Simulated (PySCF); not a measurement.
# C6H8O: runs on many settings, part 2 of 2

PySCF 2.14.0. Atoms count from 0.

## 5. Shielding tensors: KT2/Sadlej pVTZ

What the job is given:

```
{"job": {"kind": "nmr", "xc": "KT2", "basis": "Sadlej pVTZ", "pop": true, "scf": {"conv": 1e-07, "aux": "def2-qzvpp-jkfit"}}, "charge": 0, "multiplicity": 1}
C     -2.236387     0.359882     0.843793
C     -1.572714    -0.500217     0.093894
C     -0.688127    -0.120151    -1.053921
C      0.756855    -0.455776    -0.715496
O      1.379542    -1.311692    -1.298272
C      1.318147     0.344158     0.393796
C      2.580766     0.204527     0.777780
H     -2.199403     1.422160     0.662391
H     -2.856617     0.038983     1.662905
H     -1.628720    -1.561684     0.294984
H     -0.972384    -0.679700    -1.947358
H     -0.764428     0.951067    -1.250595
H      0.648615     1.043441     0.872892
H      3.221316    -0.504359     0.277681
H      3.009123     0.777352     1.582522
```

Method: GIAO KT2/Sadlej pVTZ NMR shielding, non-relativistic, gas phase.

Standard output:

```text
final grid: 121432 points
cycle   1  E = -313.7794165970  dE =  8.254e-01  |g| = 9.284e-01  |ddm| = 5.144e+01
cycle   2  E = -311.4769627743  dE =  2.302e+00  |g| = 2.737e+00  |ddm| = 1.388e+01
cycle   3  E = -313.8127713832  dE = -2.336e+00  |g| = 7.244e-01  |ddm| = 6.216e+00
cycle   4  E = -313.9648679015  dE = -1.521e-01  |g| = 1.756e-01  |ddm| = 4.205e+00
cycle   5  E = -313.9578230591  dE =  7.045e-03  |g| = 2.321e-01  |ddm| = 1.749e+00
cycle   6  E = -313.9730391594  dE = -1.522e-02  |g| = 3.384e-02  |ddm| = 7.413e-01
cycle   7  E = -313.9733566172  dE = -3.175e-04  |g| = 1.090e-02  |ddm| = 1.975e-01
cycle   8  E = -313.9733859803  dE = -2.936e-05  |g| = 3.031e-03  |ddm| = 6.746e-02
cycle   9  E = -313.9733873872  dE = -1.407e-06  |g| = 2.049e-03  |ddm| = 1.903e-02
cycle  10  E = -313.9733885342  dE = -1.147e-06  |g| = 4.654e-04  |ddm| = 8.191e-03
cycle  11  E = -313.9733885873  dE = -5.308e-08  |g| = 6.472e-05  |ddm| = 2.651e-03
converged SCF energy = -313.9733885873

GIAO shielding tensors (ppm)
atom      isotropic    diamagn.    paramagn.     s11        s22        s33       span
  0 C       82.377     219.061    -136.684     -8.828     92.387    163.573    172.401
  1 C       67.491     166.911     -99.420    -32.555     68.276    166.753    199.308
  2 C      142.376     210.181     -67.805    122.150    144.697    160.281     38.131
  3 C       14.086     268.523    -254.437    -55.328     -7.007    104.592    159.920
  4 O     -205.912     408.702    -614.614   -692.141   -295.732    370.138   1062.279
  5 C       70.774     222.605    -151.832    -28.178     76.224    164.275    192.453
  6 C       74.312     179.763    -105.451    -21.716     58.153    186.499    208.215
  7 H       26.600      49.319     -22.718     22.895     27.727     29.179      6.283
  8 H       26.550      27.236      -0.685     23.539     26.544     29.568      6.029
  9 H       25.563      35.252      -9.689     23.271     25.752     27.665      4.393
 10 H       28.569       8.099      20.470     26.320     28.000     31.387      5.067
 11 H       28.611      30.473      -1.862     27.571     28.037     30.226      2.655
 12 H       24.439      46.423     -21.983     20.132     23.046     30.140     10.009
 13 H       25.307      48.157     -22.850     22.804     25.681     27.437      4.632
 14 H       26.412      25.307       1.105     24.058     26.927     28.251      4.193
```

Wall time 46 s (1 thread of Arm Neoverse V2, shared host); peak memory 0.76 GiB.

Key values: δ C3 185.1, C1 131.7, C5 128.4, C6 124.9, H12 7.61, H13 6.74 ppm.

## 6. Shielding tensors: WP04/3-21G in tetrahydrofuran

Same as in step 5 but for these lines:

```diff
@@ -1,2 +1,2 @@
-{"job": {"kind": "nmr", "xc": "KT2", "basis": "Sadlej pVTZ", "pop": true, "scf": {"conv": 1e-07, "aux": "def2-qzvpp-jkfit"}}, "charge": 0, "multiplicity": 1}
+{"job": {"kind": "nmr", "xc": "WP04", "basis": "3-21G", "solvent": "tetrahydrofuran", "pop": false, "scf": {"damp": 0.2}}, "charge": 0, "multiplicity": 1}
 C     -2.236387     0.359882     0.843793
```

With the program's defaults for keys left out, this is: GIAO WP04/3-21G NMR shielding, non-relativistic, IEF-PCM tetrahydrofuran.

Standard output:

```text
damping 0.20 in the first 6 cycles
final grid: 121432 points
cycle   1  E = -314.0634028039  dE =  7.395e-01  |g| = 1.021e+00  |ddm| = 3.929e+00
cycle   2  E = -313.8416525796  dE =  2.218e-01  |g| = 1.460e+00  |ddm| = 2.526e+00
cycle   3  E = -313.6173300013  dE =  2.243e-01  |g| = 1.865e+00  |ddm| = 3.131e+00
cycle   4  E = -312.5727253889  dE =  1.045e+00  |g| = 2.740e+00  |ddm| = 5.608e+00
cycle   5  E = -312.3359979680  dE =  2.367e-01  |g| = 3.120e+00  |ddm| = 6.435e+00
cycle   6  E = -301.6353759019  dE =  1.070e+01  |g| = 5.555e+00  |ddm| = 1.776e+01
cycle   7  E = -282.0775811285  dE =  1.956e+01  |g| = 7.884e+00  |ddm| = 2.577e+01
cycle   8  E = -313.5629782891  dE = -3.149e+01  |g| = 1.699e+00  |ddm| = 1.880e+01
cycle   9  E = -313.8045726153  dE = -2.416e-01  |g| = 1.342e+00  |ddm| = 2.909e+00
cycle  10  E = -314.2266884279  dE = -4.221e-01  |g| = 4.099e-01  |ddm| = 1.595e+00
cycle  11  E = -314.2611930217  dE = -3.450e-02  |g| = 1.507e-01  |ddm| = 5.287e-01
cycle  12  E = -314.2668947594  dE = -5.702e-03  |g| = 2.683e-02  |ddm| = 1.873e-01
cycle  13  E = -314.2670171558  dE = -1.224e-04  |g| = 1.813e-02  |ddm| = 3.895e-02
cycle  14  E = -314.2670951873  dE = -7.803e-05  |g| = 4.027e-03  |ddm| = 1.754e-02
cycle  15  E = -314.2670987634  dE = -3.576e-06  |g| = 1.281e-03  |ddm| = 4.846e-03
cycle  16  E = -314.2670991828  dE = -4.194e-07  |g| = 1.511e-04  |ddm| = 1.500e-03
cycle  17  E = -314.2670991889  dE = -6.085e-09  |g| = 3.680e-05  |ddm| = 2.084e-04
cycle  18  E = -314.2670991892  dE = -3.347e-10  |g| = 1.288e-05  |ddm| = 5.876e-05
converged SCF energy = -314.2670991892

GIAO shielding tensors (ppm)
atom      isotropic    diamagn.    paramagn.     s11        s22        s33       span
  0 C       92.255     255.250    -162.996     -0.270    102.784    174.250    174.520
  1 C       83.207     251.604    -168.397    -14.870     88.994    175.498    190.368
  2 C      151.575     247.771     -96.197    129.795    151.609    173.319     43.525
  3 C       24.146     242.135    -217.990    -46.181     -3.081    121.698    167.879
  4 O     -189.626     403.240    -592.866   -681.004   -267.634    379.759   1060.763
  5 C       81.826     254.660    -172.834    -15.041     91.620    168.900    183.941
  6 C       84.429     255.706    -171.277    -11.167     74.527    189.926    201.093
  7 H       27.649      30.986      -3.337     24.584     27.518     30.844      6.261
  8 H       27.869      29.819      -1.950     25.318     27.584     30.706      5.389
  9 H       27.562      30.656      -3.094     25.685     27.736     29.265      3.581
 10 H       30.307      32.452      -2.145     27.445     29.345     34.130      6.685
 11 H       29.827      31.262      -1.435     28.101     28.942     32.438      4.338
 12 H       26.528      31.404      -4.876     23.057     24.999     31.528      8.471
 13 H       26.545      30.966      -4.420     23.886     25.716     30.034      6.148
 14 H       27.365      29.608      -2.243     25.133     27.302     29.660      4.527
```

Wall time 6.4 s (1 thread of Arm Neoverse V2, shared host); peak memory 0.65 GiB.

This run: σ C3 24.1, C5 81.8, C1 83.2, C6 84.4, H12 26.53, H13 26.55 ppm.

## 7. Comparing the runs: NMR shifts

Isotropic shieldings (ppm) of some atoms, chosen among heavy atoms and hydrogens apart, with basis size and wall time:

```csv
run,C3,C1,C5,C6,H12,H9,O4,functions,time
wB97X/pcseg-1,-3.4,58.8,61.1,62.6,25.21,25.93,-246.8,138,17 s
KT2/Sadlej pVTZ,14.1,67.5,70.8,74.3,24.44,25.56,-205.9,240,46 s
WP04/3-21G in tetrahydrofuran,24.1,83.2,81.8,84.4,26.53,27.56,-189.6,79,6.4 s
```

## 8. Outcome

The summary covers parts 1 to 2.

| quantity | value |
| --- | --- |
| lowest singlet (OPBE/def2-SVPD) | 3.11 eV (399 nm), f = 0.008 |
| lowest triplet | 2.68 eV |
| surface potential, least and greatest | -1.60 V and 1.05 V |
| largest coupling of the table (OPBE/cc-pVDZ) | 1J(C,H) C6–H13, 148.9 Hz |
| 13C shifts against TMS (wB97X/pcseg-1) | 202.8, 140.6, 138.3, 136.8, 126.6, 56.2 ppm |
| 1H shifts against TMS (wB97X/pcseg-1, means over atoms taken as alike) | 6.98, 6.76, 6.10, 6.04, 5.79, 5.63, 3.10 ppm |
| 17O shifts against H2O (wB97X/pcseg-1) | 587.7 ppm |
| range of the shielding of O4 | -246.8 to -189.6 ppm |

**Reading.** Single values in the summary come from the first run of each kind that ended normally (OPBE/def2-SVPD; OPBE/cc-pVDZ; wB97X/pcseg-1), which need not be the best level. The first singlet state (HOMO→LUMO 0.99) lies at 3.11 eV and is weak. The lowest triplet lies 0.42 eV below the lowest singlet. By nearest atom (OPBE/def2-SVPD), the HOMO sits on O4 60 %; C2, C5 about 8 % each and the LUMO on C3, C6 about 23 % each; O4 19 %. Of the pairs tabulated at OPBE/cc-pVDZ, C6–H13 couples most strongly (148.9 Hz; Fermi contact 148.6 Hz). Couplings across rotatable bonds belong to this one conformer; where others are populated, the observed values are averages. At wB97X/pcseg-1: Shielding is most anisotropic at O4 (span 1173 ppm, paramagnetic term -647 ppm). In ppm, O4 moves most: its shielding spreads over 57.2 ppm, from -246.8 (wB97X/pcseg-1) to -189.6 (WP04/3-21G in tetrahydrofuran). Couplings from bases without tight functions are rough.
